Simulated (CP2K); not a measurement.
**SnHClOF2 (SMILES [OH][Sn]([F])([F])[Cl]): PM3**

What is the vertical singlet–triplet gap of SnHClOF2 at PM3? 

The results are computed with CP2K 2026.2.

8 further runs of the same task are left out: 3 that didn't finish, 5 set aside as unsound or not needed. Runs told in other sessions of the task aren't counted.

**1. The molecule**

The species is SnHClOF2 (6 atoms), meant as a singlet with charge 0. SMILES: `[OH][Sn]([F])([F])[Cl]`. The shape is that of a PBE0-D4/def2-TZVP optimisation. This is one conformer, not always the lowest.

Bond lengths: O1–Sn2 1.922 Å, Sn2–F3 1.884 Å, Sn2–F4 1.892 Å, Sn2–Cl5 2.279 Å, O1–H6 0.962 Å. Angles: O1–Sn2–F3 106.5°, O1–Sn2–F4 110.4°, O1–Sn2–Cl5 114.9°, F3–Sn2–F4 106.2°, F3–Sn2–Cl5 110.3°, F4–Sn2–Cl5 108.2°, Sn2–O1–H6 113.6°.

**2. The energy at PM3**

Input file qs.inp:

```
&GLOBAL
  PROJECT qs
  RUN_TYPE ENERGY
  PRINT_LEVEL MEDIUM
&END

&FORCE_EVAL
  METHOD QUICKSTEP
  &DFT
    # Quickstep
    &QS
      METHOD PM3
      EPS_DEFAULT 1.0E-10
      &SE
        &COULOMB
          CUTOFF [angstrom] 50
          RC_RANGE [angstrom] 0
        &END
        &EXCHANGE
          CUTOFF [angstrom] 50
          RC_RANGE [angstrom] 0
        &END
      &END
    &END
    # cluster boundary conditions
    &POISSON
      PERIODIC NONE
      POISSON_SOLVER ANALYTIC
    &END
    # SCF settings
    &SCF
      SCF_GUESS ATOMIC
      EPS_SCF 1.0E-07
      MAX_SCF 80
      ADDED_MOS 8
      &DIAGONALIZATION
        ALGORITHM STANDARD
      &END
      &MIXING
        METHOD DIRECT_P_MIXING
        ALPHA 0.4
      &END
    &END
    &PRINT
      &MOMENTS
        PERIODIC F
        REFERENCE COM
        MAX_MOMENT 1
      &END
      &MO ON
        ENERGIES T
        OCCUPATION_NUMBERS T
        NDIGITS 6
        &EACH
          QS_SCF 0
        &END
        ADD_LAST NUMERIC
      &END
      &HIRSHFELD OFF
      &END
    &END
  &END
  # structure
  &SUBSYS
    &CELL
      ABC 19.3 19.1 19.2
      PERIODIC NONE
    &END
    &COORD
      O      8.852250     9.857150    11.210350
      Sn     9.568650     9.397550     9.486550
      F     11.298750     8.716750     9.790750
      F      8.572950     7.986150     8.714350
      Cl     9.645650    11.113850     7.989650
      H      8.001250    10.303850    11.166550
    &END
  &END
&END
```

The run is started by

```
$ OMP_NUM_THREADS=1 cp2k.psmp -i qs.inp -o qs.out
```

The program printed:

```text
CP2K| version string:                                       CP2K version 2026.2
[...]
 GLOBAL| Method name                                                        CP2K
[...]
 GLOBAL| Run type                                                         ENERGY
[...]
 *** WARNING in qs_environment.F:2210 :: More added MOs requested than     ***
 *** available. The full set of unoccupied MOs will be used. Use           ***
 *** 'ADDED_MOS -1' to always use all available MOs and to get rid of this ***
[...]
                             - Atoms:                                          6
[...]
                             - Spherical basis functions:                     21
[...]
 Number of electrons:                                                         32
[...]
     1 P_Mix/Diag. 0.40E+00    0.0     0.69684180       -54.7414543267 -5.47E+01
[...]
    22 DIIS/Diag.  0.53E-07    0.0     0.00000005       -58.4439601444 -1.14E-13
  *** SCF run converged in    22 steps ***
  Core-core repulsion energy [eV]:                           1981.14172128065184
  Core Hamiltonian energy [eV]:                             -2701.41490516465092
  Two-electron integral energy [eV]:                        -1740.13569940533057
  Electronic energy [eV]:                                   -3571.48275486731563
  Total energy [eV]:                                        -1590.34103358666425
  Atomic reference energy [eV]:                              1582.40098044852266
  Heat of formation [kcal/mol]:                              -183.10198968707130
[...]
 SE_DIPOLE| Moment [Debye]          1.62369402      -0.53402223      -0.95273153
 SE_DIPOLE| Derivative [a.u.]       0.00000000       0.00000000       0.00000000
 ENERGY| Total FORCE_EVAL ( QS ) energy [hartree]            -58.443960144404357
[...]
```

Run time: 0.28 s. Hardware: 1 thread of Arm Neoverse V1, shared host.

**3. The triplet at the same level**

Input file calc.inp:

```
&global
 project_name calc
 run_type ENERGY
 print_level MEDIUM
&end global

&force_eval
 method QS
 &dft
  multiplicity 3
  unrestricted_kohn_sham T
  ! Quickstep
  &qs
   method PM3
   eps_default 1.0E-10
   &se
    &coulomb
     cutoff [angstrom] 50
     rc_range [angstrom] 0
    &end coulomb
    &exchange
     cutoff [angstrom] 50
     rc_range [angstrom] 0
    &end exchange
   &end se
  &end qs
  &poisson
   periodic NONE
   poisson_solver ANALYTIC
  &end poisson
  ! self-consistent field
  &scf
   scf_guess ATOMIC
   eps_scf 1.0E-07
   max_scf 40
   &ot
    minimizer CG
    preconditioner FULL_SINGLE_INVERSE
   &end ot
   &outer_scf
    eps_scf 1.0E-07
    max_scf 10
   &end outer_scf
  &end scf
  ! extra output
  &print
   &moments
    periodic F
    reference COM
    max_moment 1
   &end moments
   &mo_cubes
    nlumo 3
    nhomo -1
    write_cube F
   &end mo_cubes
   &hirshfeld OFF
   &end hirshfeld
  &end print
 &end dft
 ! atoms, cell and kinds
 &subsys
  &cell
   abc 19.3 19.1 19.2
   periodic NONE
  &end cell
  &coord
   O      8.852250     9.857150    11.210350
   Sn     9.568650     9.397550     9.486550
   F     11.298750     8.716750     9.790750
   F      8.572950     7.986150     8.714350
   Cl     9.645650    11.113850     7.989650
   H      8.001250    10.303850    11.166550
  &end coord
 &end subsys
&end force_eval
```

The run is started by

```
$ OMP_NUM_THREADS=1 cp2k.psmp calc.inp > calc.out
```

The program printed:

```text
CP2K| version string:                                       CP2K version 2026.2
[...]
 GLOBAL| Method name                                                        CP2K
[...]
 GLOBAL| Run type                                                         ENERGY
[...]
                             - Atoms:                                          6
[...]
                             - Spherical basis functions:                     21
[...]
 Number of electrons:                                                         17
[...]
     1 OT CG       0.80E-01    0.0     0.15662530       -55.2548350116 -5.53E+01
[...]
    24 OT CG       0.25E+00    0.0     0.00000005       -58.3405862552 -8.95E-13
  *** SCF run converged in    24 steps ***
  Core-core repulsion energy [eV]:                           1981.14172128065184
  Core Hamiltonian energy [eV]:                             -2689.08322992303192
  Two-electron integral energy [eV]:                        -1759.17315673142798
  Electronic energy [eV]:                                   -3568.66980828874557
  Total energy [eV]:                                        -1587.52808700809396
  Atomic reference energy [eV]:                              1582.40098044852266
  Heat of formation [kcal/mol]:                              -118.23389542388787
[...]
 SE_DIPOLE| Moment [Debye]          1.26799859      -4.42644558       2.74864070
 SE_DIPOLE| Derivative [a.u.]       0.00000000       0.00000000       0.00000000
 *** WARNING in qs_scf_post_se.F:140 :: Printing of MO cube files not ***
 *** implemented for Semi-Empirical method.                           ***
 ENERGY| Total FORCE_EVAL ( QS ) energy [hartree]            -58.340586255248311
[...]
```

It took 2.1 s on 1 thread of Arm Neoverse V1, shared host.

**4. What came out**

Level: PM3.

| quantity | value |
| --- | --- |
| singlet: total energy | -58.44396 Eh |
| singlet: dipole moment | 1.96 D |
| singlet: HOMO energy | -12.17 eV |
| singlet: LUMO energy | -2.85 eV |
| singlet: HOMO–LUMO gap | 9.32 eV |
| singlet: heat of formation | -183.1 kcal/mol |
| triplet: total energy | -58.34059 Eh |
| triplet: dipole moment | 5.36 D |
| triplet: heat of formation | -118.2 kcal/mol |
| vertical energy of the triplet above the singlet | 2.813 eV |

In words: At this shape the triplet lies 2.81 eV (65 kcal/mol) above the singlet.
